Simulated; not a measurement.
# Si: from a guess to a relaxed structure, part 2 of 4

The task: take a trial cell of Si to zero force and stress, then test the end with a random kick.

DFT PBE, scalar-relativistic, plane waves, PAW.

## (4) Final relaxation

The end of the coarse run is made exact in the group found at a tolerance of 0.06 Å and reduced to its primitive cell, now 1 atoms.

input.yaml

```yaml
crystal:
  lattice:
    - [1.5041706552, -2.0901520106, 0.0]
    - [1.5041706552, 2.0901520106, 0.0]
    - [0.0, 0.0, 2.4692450153]
  atoms:
    - { symbol: Si, position: [0.5, 0.5, 0.5] }
basis:
  ecutwfc: 420
kpoints:
  mp_grid: { grid: [22, 22, 22] }
hamiltonian:
  xc: pbe
scf:
  occupations: { method: gaussian, width: 0.1 }
output:
  forces: true
  stress: true
  eigenvalues: true
relax:
  adjacent_minimum: "off"
  f_tol: 0.01
  max_steps: 80
  cell: { stress_tol: 0.05 }
```

On the command line:

```console
> dft run input.yaml --threads 1 --pin off --max-ram 2560MiB --backend cpu --events-out ev --progress --plain --runs-dir out
```

Standard output:

```text
Warning: RAYON_NUM_THREADS=1 ignored (pool sized by the plan → 1); use --threads N
Engine: dft, x86_64-unknown-linux-gnu
Pseudopotentials: kind: paw
Pseudopotential: Si, paw, valence charge 4, recommended cutoff 420 eV (normal), Si.paw
Functional definition: PBE
  parameter kappa = 0.804
  parameter beta = 0.06672455060314922
  exchange = pbe_x(kappa = kappa, mu = beta*pi^2/3)
  correlation = pbe_c(beta = beta)
Crystal: 1 atoms, lattice volume = 15.526 Å³
Basis set: ecut = 420 eV, 299 PW (Γ), exchange–correlation on 36×36×36 points (8 copies of the dense FFT grid, shifted against one another)
Bands: 6, of which v1, the nominal top of the filled ones, is band 2 counted from 1 (1 counted from 0)
Symmetry: 8 space group operations
Space group: Cmmm (ITA 65), of the structure as read, at distance tolerance 2.5e-5 Å
k-points: 1596 of 10648
Non-local potential: Si, projectors of the file, l = 0: 2, l = 1: 2, l = 2: 2
PAW form: soft (Blöchl's): semilocal exchange-correlation on the pseudo side does not see the compensation charge
PAW one-centre angular grid: Si, 110 points (default); XC on 64 Gauss nodes
Initial density: superposition of atomic densities (neutral atoms: chi_scale 0, normalization atom), corrected by the library's trained network
Initial wavefunctions: pseudopotential atomic-orbital guess
Functional: x = pbe(κ = 0.804, μ = 0.2195149727645171), c = pbe(β = 0.06672455060314922)
SCF iter   1: F=—  HF=-635.465543 eV  |F-HF|=—  |Δ(HF+E_count)|=         —  Δρ=1.24e-3  dr2=1.40e-4  ethr=1.77e-3  ⟨swp⟩=5.1  Hψ=90438  notcnv=0
preconditioner: auto → none  [metal: Δε(μ)=0.016 eV  Ē_g=13.573 eV  σ=0.100 eV  W_gap=0.09  n_scr=0 (ndim 8)  ℏωp=18.8 eV  f_vac=0.000  D(μ)=0.37/eV (n_scr^D=0)]
SCF iter   2: F=—  HF=-635.465583 eV  |F-HF|=—  |Δ(HF+E_count)|=   4.00e-5  Δρ=5.73e-4  dr2=2.36e-5  ethr=3.51e-6  ⟨swp⟩=1.7  Hψ=23503  notcnv=0
SCF iter   3: F=—  HF=-635.465604 eV  |F-HF|=—  |Δ(HF+E_count)|=   2.06e-5  Δρ=9.25e-5  dr2=5.44e-7  ethr=5.90e-7  ⟨swp⟩=1.8  Hψ=11572  notcnv=0
iter 4 did not close the SCF: its close was put off for the readings that it lacked (scf_convergence_deferred on its scf_iter line)
SCF iter   4: F=-635.465605 eV  HF=-635.465605 eV  |F-HF|=1.00e-8  |Δ(HF+E_count)|=   6.65e-7  Δρ=1.60e-5  dr2=2.31e-8  ethr=1.36e-8  ⟨swp⟩=2.0  Hψ=12435  notcnv=0
iter 5 did not close the SCF: its close was put off for the readings that it lacked (scf_convergence_deferred on its scf_iter line)
SCF iter   5: F=-635.465605 eV  HF=-635.465605 eV  |F-HF|=2.27e-12  |Δ(HF+E_count)|=   1.17e-8  Δρ=4.20e-7  dr2=1.65e-11  ethr=5.78e-10  ⟨swp⟩=2.0  Hψ=12563  notcnv=0
SCF iter   6: F=-635.465605 eV  HF=-635.465605 eV  |F-HF|=1.14e-13  |Δ(HF+E_count)|=  3.41e-13  Δρ=8.12e-8  dr2=6.43e-13  ethr=1.00e-12  ⟨swp⟩=1.3  Hψ=29076  notcnv=0
SCF 1 converged in 6 iterations: F = -635.465605 eV  dr2 = 6.43e-13
relax step   1: F+E_penalty+E_count = -635.46560458 eV  Δ(F+E_penalty+E_count) = +0.000e0 eV  max|allowed force component| = 0.000e0 eV/Å  Δτ_max = 0.0000 Å  P = +0.521 GPa  Ω = 15.526 Å³  (6 SCF iters, dr2 threshold 1.00e-7 eV, accepted)
Crystal: 1 atoms, lattice volume = 15.430 Å³
Initial density: handed on by an earlier stage of this run
Initial wavefunctions: those handed on with the density
iter 1 solved again at ethr=4.27e-6 eV; its pass at ethr=3.10e-3 eV (dr2=1.71e-4 eV) is discarded
SCF iter   1: F=—  HF=-635.478484 eV  |F-HF|=—  |Δ(HF+E_count)|=         —  Δρ=1.26e-3  dr2=1.78e-4  ethr=4.27e-6  ⟨swp⟩=2.0  Hψ=101594  notcnv=0
preconditioner: auto → none  [metal: Δε(μ)=0.013 eV  Ē_g=13.580 eV  σ=0.100 eV  W_gap=0.07  n_scr=0 (ndim 8)  ℏωp=18.9 eV  f_vac=0.000  D(μ)=0.35/eV (n_scr^D=0)]
SCF iter   2: F=—  HF=-635.478487 eV  |F-HF|=—  |Δ(HF+E_count)|=   3.38e-6  Δρ=6.12e-4  dr2=3.74e-5  ethr=4.27e-6  ⟨swp⟩=1.0  Hψ=9576  notcnv=0
SCF iter   3: F=—  HF=-635.478494 eV  |F-HF|=—  |Δ(HF+E_count)|=   7.14e-6  Δρ=4.93e-5  dr2=1.78e-7  ethr=9.36e-7  ⟨swp⟩=1.1  Hψ=9743  notcnv=0
SCF iter   4: F=-635.478494 eV  HF=-635.478494 eV  |F-HF|=3.71e-11  |Δ(HF+E_count)|=   1.40e-7  Δρ=3.43e-6  dr2=1.11e-9  ethr=2.50e-9  ⟨swp⟩=5.0  Hψ=48231  notcnv=0
SCF 2 converged in 4 iterations: F = -635.478494 eV  dr2 = 1.11e-9
relax step   2: F+E_penalty+E_count = -635.47849433 eV  Δ(F+E_penalty+E_count) = -1.289e-2 eV  max|allowed force component| = 0.000e0 eV/Å  Δτ_max = 0.0000 Å  P = +0.026 GPa  Ω = 15.430 Å³  energy of the carried Pulay correction = +1.073e-5 eV  (4 SCF iters, dr2 threshold 1.00e-7 eV, accepted)
Crystal: 1 atoms, lattice volume = 15.287 Å³
Basis set: ecut = 420 eV, 291 PW (Γ), exchange–correlation on 36×36×36 points (8 copies of the dense FFT grid, shifted against one another)
iter 1 solved again at ethr=6.12e-6 eV; its pass at ethr=3.10e-3 eV (dr2=2.45e-4 eV) is discarded
SCF iter   1: F=—  HF=-635.489033 eV  |F-HF|=—  |Δ(HF+E_count)|=         —  Δρ=1.38e-3  dr2=2.54e-4  ethr=6.12e-6  ⟨swp⟩=1.9  Hψ=101015  notcnv=0
preconditioner: auto → none  [metal: Δε(μ)=0.001 eV  Ē_g=13.617 eV  σ=0.100 eV  W_gap=0.01  n_scr=0 (ndim 8)  ℏωp=19.0 eV  f_vac=0.000  D(μ)=0.36/eV (n_scr^D=0)]
SCF iter   2: F=—  HF=-635.488996 eV  |F-HF|=—  |Δ(HF+E_count)|=   3.68e-5  Δρ=6.17e-4  dr2=4.58e-5  ethr=6.12e-6  ⟨swp⟩=1.0  Hψ=9576  notcnv=0
SCF iter   3: F=—  HF=-635.488990 eV  |F-HF|=—  |Δ(HF+E_count)|=   5.76e-6  Δρ=5.81e-5  dr2=2.35e-7  ethr=1.15e-6  ⟨swp⟩=1.2  Hψ=9944  notcnv=0
SCF iter   4: F=-635.488990 eV  HF=-635.488990 eV  |F-HF|=7.06e-11  |Δ(HF+E_count)|=   2.17e-7  Δρ=2.92e-6  dr2=6.92e-10  ethr=2.50e-9  ⟨swp⟩=5.0  Hψ=49393  notcnv=0
SCF 3 converged in 4 iterations: F = -635.488990 eV  dr2 = 6.92e-10
relax step   3: F+E_penalty+E_count = -635.48899041 eV  Δ(F+E_penalty+E_count) = -1.050e-2 eV  max|allowed force component| = 0.000e0 eV/Å  Δτ_max = 0.0000 Å  P = +0.053 GPa  Ω = 15.287 Å³  energy of the carried Pulay correction = +2.801e-5 eV  (4 SCF iters, dr2 threshold 1.00e-7 eV, accepted)
Crystal: 1 atoms, lattice volume = 14.984 Å³
Basis set: ecut = 420 eV, 287 PW (Γ), exchange–correlation on 36×36×36 points (8 copies of the dense FFT grid, shifted against one another)
iter 1 solved again at ethr=7.85e-5 eV; its pass at ethr=3.10e-3 eV (dr2=3.14e-3 eV) is discarded
SCF iter   1: F=—  HF=-635.503001 eV  |F-HF|=—  |Δ(HF+E_count)|=         —  Δρ=4.58e-3  dr2=3.20e-3  ethr=7.85e-5  ⟨swp⟩=1.0  Hψ=104378  notcnv=0
preconditioner: auto → none  [metal: Δε(μ)=0.007 eV  Ē_g=13.736 eV  σ=0.100 eV  W_gap=0.04  n_scr=0 (ndim 8)  ℏωp=19.2 eV  f_vac=0.000  D(μ)=0.38/eV (n_scr^D=0)]
SCF iter   2: F=—  HF=-635.502111 eV  |F-HF|=—  |Δ(HF+E_count)|=   8.90e-4  Δρ=1.80e-3  dr2=4.72e-4  ethr=7.85e-5  ⟨swp⟩=1.0  Hψ=9576  notcnv=0
SCF iter   3: F=—  HF=-635.501980 eV  |F-HF|=—  |Δ(HF+E_count)|=   1.31e-4  Δρ=1.41e-4  dr2=1.30e-6  ethr=1.18e-5  ⟨swp⟩=1.3  Hψ=10335  notcnv=0
SCF iter   4: F=—  HF=-635.501973 eV  |F-HF|=—  |Δ(HF+E_count)|=   7.10e-6  Δρ=8.51e-6  dr2=7.00e-9  ethr=2.50e-9  ⟨swp⟩=6.5  Hψ=54514  notcnv=0
SCF iter   5: F=-635.501973 eV  HF=-635.501973 eV  |F-HF|=2.50e-12  |Δ(HF+E_count)|=  2.13e-10  Δρ=9.11e-7  dr2=7.86e-11  ethr=1.75e-10  ⟨swp⟩=1.2  Hψ=27180  notcnv=0
SCF 4 converged in 5 iterations: F = -635.501973 eV  dr2 = 7.86e-11
relax step   4: F+E_penalty+E_count = -635.50197293 eV  Δ(F+E_penalty+E_count) = -1.298e-2 eV  max|allowed force component| = 0.000e0 eV/Å  Δτ_max = 0.0000 Å  P = +1.045 GPa  Ω = 14.984 Å³  energy of the carried Pulay correction = +6.424e-5 eV  (5 SCF iters, dr2 threshold 1.00e-7 eV, accepted)
Crystal: 1 atoms, lattice volume = 15.241 Å³
Basis set: ecut = 420 eV, 307 PW (Γ), exchange–correlation on 36×36×36 points (8 copies of the dense FFT grid, shifted against one another)
iter 1 solved again at ethr=1.71e-4 eV; its pass at ethr=3.10e-3 eV (dr2=6.84e-3 eV) is discarded
SCF iter   1: F=—  HF=-635.502120 eV  |F-HF|=—  |Δ(HF+E_count)|=         —  Δρ=6.58e-3  dr2=6.97e-3  ethr=1.71e-4  ⟨swp⟩=1.0  Hψ=104488  notcnv=0
preconditioner: auto → none  [metal: Δε(μ)=0.026 eV  Ē_g=13.594 eV  σ=0.100 eV  W_gap=0.15  n_scr=0 (ndim 8)  ℏωp=19.0 eV  f_vac=0.000  D(μ)=0.31/eV (n_scr^D=0)]
SCF iter   2: F=—  HF=-635.499887 eV  |F-HF|=—  |Δ(HF+E_count)|=   2.23e-3  Δρ=2.42e-3  dr2=9.10e-4  ethr=1.71e-4  ⟨swp⟩=1.0  Hψ=9577  notcnv=0
SCF iter   3: F=—  HF=-635.499574 eV  |F-HF|=—  |Δ(HF+E_count)|=   3.13e-4  Δρ=1.40e-4  dr2=1.38e-6  ethr=2.28e-5  ⟨swp⟩=1.7  Hψ=11556  notcnv=0
SCF iter   4: F=—  HF=-635.499563 eV  |F-HF|=—  |Δ(HF+E_count)|=   1.05e-5  Δρ=1.85e-5  dr2=2.63e-8  ethr=2.50e-9  ⟨swp⟩=6.6  Hψ=56362  notcnv=0
SCF iter   5: F=-635.499563 eV  HF=-635.499563 eV  |F-HF|=4.66e-12  |Δ(HF+E_count)|=   8.03e-9  Δρ=7.36e-7  dr2=4.71e-11  ethr=6.57e-10  ⟨swp⟩=2.0  Hψ=29828  notcnv=0
SCF 5 converged in 5 iterations: F = -635.499563 eV  dr2 = 4.71e-11
relax step   5: F+E_penalty+E_count = -635.49956330 eV  Δ(F+E_penalty+E_count) = +2.410e-3 eV  max|allowed force component| = 0.000e0 eV/Å  Δτ_max = 0.0000 Å  P = -0.942 GPa  Ω = 15.241 Å³  energy of the carried Pulay correction = +2.433e-5 eV  (5 SCF iters, dr2 threshold 1.00e-7 eV, rejected (line search))
Crystal: 1 atoms, lattice volume = 15.197 Å³
Basis set: ecut = 420 eV, 315 PW (Γ), exchange–correlation on 36×36×36 points (8 copies of the dense FFT grid, shifted against one another)
iter 1 solved again at ethr=6.98e-5 eV; its pass at ethr=3.10e-3 eV (dr2=2.79e-3 eV) is discarded
SCF iter   1: F=—  HF=-635.504915 eV  |F-HF|=—  |Δ(HF+E_count)|=         —  Δρ=4.14e-3  dr2=2.78e-3  ethr=6.98e-5  ⟨swp⟩=1.0  Hψ=101412  notcnv=0
preconditioner: auto → none  [metal: Δε(μ)=0.001 eV  Ē_g=13.615 eV  σ=0.100 eV  W_gap=0.00  n_scr=0 (ndim 8)  ℏωp=19.1 eV  f_vac=0.000  D(μ)=0.39/eV (n_scr^D=0)]
SCF iter   2: F=—  HF=-635.504025 eV  |F-HF|=—  |Δ(HF+E_count)|=   8.90e-4  Δρ=1.52e-3  dr2=3.59e-4  ethr=6.94e-5  ⟨swp⟩=1.0  Hψ=9576  notcnv=0
SCF iter   3: F=—  HF=-635.503905 eV  |F-HF|=—  |Δ(HF+E_count)|=   1.20e-4  Δρ=8.63e-5  dr2=5.05e-7  ethr=8.97e-6  ⟨swp⟩=1.7  Hψ=11530  notcnv=0
SCF iter   4: F=—  HF=-635.503896 eV  |F-HF|=—  |Δ(HF+E_count)|=   8.87e-6  Δρ=1.31e-5  dr2=9.49e-9  ethr=1.26e-8  ⟨swp⟩=2.1  Hψ=12664  notcnv=0
SCF iter   5: F=-635.503896 eV  HF=-635.503896 eV  |F-HF|=4.55e-13  |Δ(HF+E_count)|=   7.26e-9  Δρ=3.01e-7  dr2=6.77e-12  ethr=1.00e-12  ⟨swp⟩=4.2  Hψ=38712  notcnv=0
SCF 6 converged in 5 iterations: F = -635.503896 eV  dr2 = 6.77e-12
relax step   6: F+E_penalty+E_count = -635.50389585 eV  Δ(F+E_penalty+E_count) = -1.923e-3 eV  max|allowed force component| = 0.000e0 eV/Å  Δτ_max = 0.0000 Å  P = -0.723 GPa  Ω = 15.197 Å³  energy of the carried Pulay correction = +3.298e-5 eV  (5 SCF iters, accepted)
Crystal: 1 atoms, lattice volume = 15.095 Å³
iter 1 solved again at ethr=3.60e-7 eV; its pass at ethr=3.10e-3 eV (dr2=1.44e-5 eV) is discarded
SCF iter   1: F=—  HF=-635.504224 eV  |F-HF|=—  |Δ(HF+E_count)|=         —  Δρ=2.95e-4  dr2=1.47e-5  ethr=3.60e-7  ⟨swp⟩=1.9  Hψ=92819  notcnv=0
preconditioner: auto → none  [metal: Δε(μ)=0.007 eV  Ē_g=13.667 eV  σ=0.100 eV  W_gap=0.04  n_scr=0 (ndim 8)  ℏωp=19.1 eV  f_vac=0.000  D(μ)=0.39/eV (n_scr^D=0)]
SCF iter   2: F=—  HF=-635.504207 eV  |F-HF|=—  |Δ(HF+E_count)|=   1.69e-5  Δρ=1.16e-4  dr2=1.95e-6  ethr=3.60e-7  ⟨swp⟩=1.0  Hψ=9576  notcnv=0
SCF iter   3: F=-635.504206 eV  HF=-635.504206 eV  |F-HF|=2.32e-9  |Δ(HF+E_count)|=   7.85e-7  Δρ=1.66e-5  dr2=2.54e-8  ethr=2.50e-9  ⟨swp⟩=2.8  Hψ=32228  notcnv=0
SCF 7 converged in 3 iterations: F = -635.504206 eV  dr2 = 2.54e-8
relax step   7: F+E_penalty+E_count = -635.50420592 eV  Δ(F+E_penalty+E_count) = -3.101e-4 eV  max|allowed force component| = 0.000e0 eV/Å  Δτ_max = 0.0000 Å  P = -0.048 GPa  Ω = 15.095 Å³  energy of the carried Pulay correction = +4.713e-5 eV  (3 SCF iters, dr2 threshold 1.00e-7 eV, accepted)
Crystal: 1 atoms, lattice volume = 15.089 Å³
iter 1 solved again at ethr=5.92e-9 eV; its pass at ethr=3.10e-3 eV (dr2=2.37e-7 eV) is discarded
SCF iter   1: F=—  HF=-635.504219 eV  |F-HF|=—  |Δ(HF+E_count)|=         —  Δρ=4.44e-5  dr2=2.41e-7  ethr=5.92e-9  ⟨swp⟩=1.0  Hψ=90273  notcnv=0
preconditioner: auto → none  [metal: Δε(μ)=0.008 eV  Ē_g=13.670 eV  σ=0.100 eV  W_gap=0.05  n_scr=0 (ndim 8)  ℏωp=19.1 eV  f_vac=0.000  D(μ)=0.39/eV (n_scr^D=0)]
SCF iter   2: F=—  HF=-635.504208 eV  |F-HF|=—  |Δ(HF+E_count)|=   1.14e-5  Δρ=1.76e-5  dr2=3.22e-8  ethr=5.92e-9  ⟨swp⟩=1.9  Hψ=12402  notcnv=0
SCF iter   3: F=-635.504208 eV  HF=-635.504208 eV  |F-HF|=3.71e-11  |Δ(HF+E_count)|=   7.45e-9  Δρ=2.80e-6  dr2=6.96e-10  ethr=4.34e-10  ⟨swp⟩=4.0  Hψ=24044  notcnv=0
SCF 8 converged in 3 iterations: F = -635.504208 eV  dr2 = 6.96e-10
relax step   8: F+E_penalty+E_count = -635.50420805 eV  Δ(F+E_penalty+E_count) = -2.126e-6 eV  max|allowed force component| = 0.000e0 eV/Å  Δτ_max = 0.0000 Å  P = -0.003 GPa  Ω = 15.089 Å³  energy of the carried Pulay correction = +4.796e-5 eV  (3 SCF iters, dr2 threshold 1.74e-8 eV, accepted)
Initial wavefunctions: pseudopotential atomic-orbital guess (no wavefunctions were taken with the density)
iter 1 solved again at ethr=9.64e-8 eV; its pass at ethr=3.10e-3 eV (dr2=3.86e-6 eV) is discarded
SCF iter   1: F=—  HF=-635.504596 eV  |F-HF|=—  |Δ(HF+E_count)|=         —  Δρ=1.05e-4  dr2=1.42e-7  ethr=9.64e-8  ⟨swp⟩=3.0  Hψ=117835  notcnv=0
preconditioner: auto → none  [metal: Δε(μ)=0.008 eV  Ē_g=13.670 eV  σ=0.100 eV  W_gap=0.04  n_scr=0 (ndim 8)  ℏωp=19.1 eV  f_vac=0.000  D(μ)=0.39/eV (n_scr^D=0)]
SCF iter   2: F=—  HF=-635.504586 eV  |F-HF|=—  |Δ(HF+E_count)|=   1.00e-5  Δρ=5.32e-5  dr2=3.62e-8  ethr=3.55e-9  ⟨swp⟩=2.3  Hψ=12782  notcnv=0
SCF iter   3: F=—  HF=-635.504586 eV  |F-HF|=—  |Δ(HF+E_count)|=   4.62e-7  Δρ=2.16e-6  dr2=5.33e-10  ethr=9.04e-10  ⟨swp⟩=2.0  Hψ=12797  notcnv=0
SCF iter   4: F=—  HF=-635.504586 eV  |F-HF|=—  |Δ(HF+E_count)|=  1.19e-11  Δρ=7.07e-7  dr2=4.57e-11  ethr=1.33e-11  ⟨swp⟩=1.1  Hψ=9872  notcnv=0
SCF iter   5: F=-635.504586 eV  HF=-635.504586 eV  |F-HF|=6.82e-13  |Δ(HF+E_count)|=  7.62e-12  Δρ=7.88e-8  dr2=9.22e-13  ethr=1.00e-12  ⟨swp⟩=5.0  Hψ=27322  notcnv=0
SCF 9 converged in 5 iterations: F = -635.504586 eV  dr2 = 9.22e-13
relax step   9: F+E_penalty+E_count = -635.50458648 eV  Δ(F+E_penalty+E_count) = -3.784e-4 eV  max|allowed force component| = 0.000e0 eV/Å  Δτ_max = 0.0000 Å  P = +0.028 GPa  Ω = 15.089 Å³  stress off target by 9.30e-2 GPa  SCF on the basis re-selected at this cell (its energy is not comparable with the rows above)  (5 SCF iters)
basis re-selected at this cell: Δ(F+E_penalty+E_count) = -3.784e-4 eV, ΔP = +0.031 GPa vs the last step (what re-selecting the basis moved, of the pressure what is left beyond the Pulay correction that the steps carried, after the strain that the cell walked since its last selection, with what the two solves' SCF thresholds leave and, on support functions, any second-order correction that the steps lacked; it is no measure of the basis error at this ecutwfc). This SCF's stress stands 9.30e-2 GPa from its target on what of the cell is left free (relax.cell.stress_tol is 5.00e-2 GPa) and its largest allowed force component is 0.00e0 eV/Å (relax.f_tol is 1.00e-2 eV/Å): not within both, so this SCF does not close the relaxation
Crystal: 1 atoms, lattice volume = 15.094 Å³
iter 1 solved again at ethr=4.82e-8 eV; its pass at ethr=3.10e-3 eV (dr2=1.93e-6 eV) is discarded
SCF iter   1: F=—  HF=-635.504604 eV  |F-HF|=—  |Δ(HF+E_count)|=         —  Δρ=1.12e-4  dr2=1.98e-6  ethr=4.82e-8  ⟨swp⟩=2.0  Hψ=92581  notcnv=0
preconditioner: auto → none  [metal: Δε(μ)=0.001 eV  Ē_g=13.670 eV  σ=0.100 eV  W_gap=0.01  n_scr=0 (ndim 8)  ℏωp=19.1 eV  f_vac=0.000  D(μ)=0.39/eV (n_scr^D=0)]
SCF iter   2: F=—  HF=-635.504592 eV  |F-HF|=—  |Δ(HF+E_count)|=   1.20e-5  Δρ=4.16e-5  dr2=2.68e-7  ethr=4.82e-8  ⟨swp⟩=1.0  Hψ=9577  notcnv=0
SCF iter   3: F=-635.504592 eV  HF=-635.504592 eV  |F-HF|=2.06e-10  |Δ(HF+E_count)|=   8.92e-8  Δρ=2.36e-6  dr2=3.04e-10  ethr=5.41e-10  ⟨swp⟩=2.9  Hψ=30919  notcnv=0
SCF 10 converged in 3 iterations: F = -635.504592 eV  dr2 = 3.04e-10
relax step  10: F+E_penalty+E_count = -635.50459169 eV  Δ(F+E_penalty+E_count) = -5.213e-6 eV  max|allowed force component| = 0.000e0 eV/Å  Δτ_max = 0.0000 Å  P = +0.000 GPa  Ω = 15.094 Å³  energy of the carried Pulay correction = -7.475e-7 eV  (3 SCF iters, dr2 threshold 2.16e-8 eV, accepted)
iter 1 solved again at ethr=9.07e-8 eV; its pass at ethr=3.10e-3 eV (dr2=3.63e-6 eV) is discarded
SCF iter   1: F=—  HF=-635.504604 eV  |F-HF|=—  |Δ(HF+E_count)|=         —  Δρ=4.03e-6  dr2=9.47e-10  ethr=9.07e-8  ⟨swp⟩=3.0  Hψ=117936  notcnv=0
eigensolver tolerance schedule: the retry pair's looser diagonalisation over-reported the residual by 3827.76 of it (diagonalisation noise at 0.13 of the residual, at the tolerance the schedule requests for it); recorded, not acted on — ethr = c·dr2/N_el stays at c = 1.0e-1
SCF iter   2: F=—  HF=-635.504593 eV  |F-HF|=—  |Δ(HF+E_count)|=   1.13e-5  Δρ=2.13e-6  dr2=3.15e-10  ethr=2.37e-11  ⟨swp⟩=2.7  Hψ=14643  notcnv=0
SCF iter   3: F=—  HF=-635.504593 eV  |F-HF|=—  |Δ(HF+E_count)|=  2.96e-10  Δρ=1.36e-6  dr2=1.04e-10  ethr=7.87e-12  ⟨swp⟩=1.0  Hψ=9576  notcnv=0
SCF iter   4: F=-635.504593 eV  HF=-635.504593 eV  |F-HF|=3.41e-12  |Δ(HF+E_count)|=  2.80e-10  Δρ=2.44e-7  dr2=8.15e-12  ethr=1.00e-12  ⟨swp⟩=3.2  Hψ=33757  notcnv=0
SCF 11 converged in 4 iterations: F = -635.504593 eV  dr2 = 8.15e-12
relax step  11: F+E_penalty+E_count = -635.50459272 eV  Δ(F+E_penalty+E_count) = -1.033e-6 eV  max|allowed force component| = 0.000e0 eV/Å  Δτ_max = 0.0000 Å  P = +0.001 GPa  Ω = 15.094 Å³  stress off target by 1.79e-2 GPa  SCF on the basis re-selected at this cell (its energy is not comparable with the rows above)  (4 SCF iters)
basis re-selected at this cell: Δ(F+E_penalty+E_count) = -1.033e-6 eV, ΔP = +0.000 GPa vs the last step (what re-selecting the basis moved, of the pressure what is left beyond the Pulay correction that the steps carried, after the strain that the cell walked since its last selection, with what the two solves' SCF thresholds leave and, on support functions, any second-order correction that the steps lacked; it is no measure of the basis error at this ecutwfc). This SCF's stress stands 1.79e-2 GPa from its target on what of the cell is left free (relax.cell.stress_tol is 5.00e-2 GPa) and its largest allowed force component is 0.00e0 eV/Å (relax.f_tol is 1.00e-2 eV/Å): within both
SCF converged after 4 iterations
Free energy (F): -635.504593 eV
Harris-Foulkes:  -635.504593 eV  (|F-HF|=3.41e-12)
Internal energy: -635.502646 eV  (E = F + TS)
E sigma→0 (E₀):  -635.503620 eV
Entropy (-TS):   -0.001946 eV (-1.946 meV/atom)
Fermi energy:    9.868877 eV
--- Per-component energies (eV) ---
  E_band       = 17.413289
  E_kinetic    = 40.993887
  E_local      = -1.438107  (includes V_loc(G=0)·N_el)
  E_nonlocal   = 25.409597
  E_hartree    = 1.094285
  E_xc         = -55.820603
  E_vxc        = -47.610148  (∫ρ·V_xc dr)
  E_paw        = -512.396554  (= ΣΔE_a)
  E_vpaw       = -2.130516  (= ΣTr[D̂ρ^β])
  E_aug_tail   = 0.000006  (compensation charges beyond the density's cutoff)
  E_ewald      = -133.345158
  E_smearing   = -0.001946  (= −TS)
  E_closure    = 0.000000  (closes the sum)
  Σ components = -635.504593   (vs F -635.504593, Δ=0.00e0)
--- Forces (eV/Å), atoms counted from 1 ---
  atom   1  Si     0.00000000     0.00000000     0.00000000
  max |Σ_I F_I| component: 2.96e-31 eV/Å
--- Stress (GPa, compression-positive) ---
       -0.017940      -0.000000       0.000000
       -0.000000       0.013619      -0.000000
        0.000000      -0.000000       0.005842
  P = ⅓ Tr σ = 0.0005 GPa (0.005 kbar)
--- Band table (eV; the first three rows and the last of 1596) ---
  k-point 0: bands = ["-4.0231", "17.3960", "17.8537", "19.8084", "19.8243", "21.9348"]
  k-point 1: bands = ["-3.9752", "15.9485", "19.2758", "19.8460", "19.8619", "21.9735"]
  k-point 2: bands = ["-3.8317", "14.3016", "19.9586", "19.9745", "20.8352", "22.0885"]
  k-point 1595: bands = ["7.0510", "7.7514", "7.9221", "11.4454", "18.4046", "21.9969"]
--- Relaxed structure (9 steps of the walk, 8 accepted, 2 SCFs on fresh bases) ---
  F+E_penalty+E_count = -635.50459272 eV   max|allowed force component| = 0.000e0 eV/Å   (the final SCF, on the basis selected at the relaxed cell)
  cell:  # Å, volume = 15.0935 Å³
    - [1.326025196886736, -2.295039800064165, 0.0]
    - [1.326025196886736, 2.295039800064165, 0.0]
    - [0.0, 0.0, 2.4798098000555826]
  atoms:
    - { symbol: Si, position: [0.49999999999999994, 0.49999999999999994, 0.5] }
```

Wall time 5.6 min (1 thread of Intel Xeon at 2.50GHz (Skylake/Cascade Lake), shared host); peak memory 0.55 GiB.

The steps of the relaxation:

| step | energy from step 1 (eV/cell) | largest force component (eV/Å) | pressure (GPa) | volume (Å³) |
| --- | --- | --- | --- | --- |
| 1 | 0.0000 | 0.0000 | 0.52 | 15.53 |
| 2 | -0.0129 | 0.0000 | 0.03 | 15.43 |
| 3 | -0.0234 | 0.0000 | 0.05 | 15.29 |
| 4 | -0.0364 | 0.0000 | 1.04 | 14.98 |
| 5 | -0.0340 | 0.0000 | -0.94 | 15.24 |
| 6 | -0.0383 | 0.0000 | -0.72 | 15.20 |
| 7 | -0.0386 | 0.0000 | -0.05 | 15.10 |
| 8 | -0.0386 | 0.0000 | 0.00 | 15.09 |
| 9 | -0.0390 | 0.0000 | 0.03 | 15.09 |
| 10 | -0.0390 | 0.0000 | 0.00 | 15.09 |
| 11 | -0.0390 | 0.0000 | 0.00 | 15.09 |

Step 1 is the start. Steps 9, 11 each repeat the geometry before them on a plane-wave basis chosen anew, so the energy can jump there without any move. Step 5 was tried and not accepted.

Lengths and angles in the start's conventional setting:

|  | before | after | change |
| --- | --- | --- | --- |
| a (Å) | 3.008 | 2.652 | -11.8 % |
| b (Å) | 4.180 | 4.590 | +9.8 % |
| c (Å) | 2.469 | 2.480 | +0.4 % |
| volume (Å³/atom) | 15.53 | 15.09 | -2.8 % |
| shortest distance (Å) | 2.469 | 2.480 | +0.4 % |
| space group (0.01 Å) | Cmmm | P6/mmm | changed |

The run keeps the 8 symmetry operations of the start, so it could not have lowered the symmetry.

(Continued in part 3 of 4.)
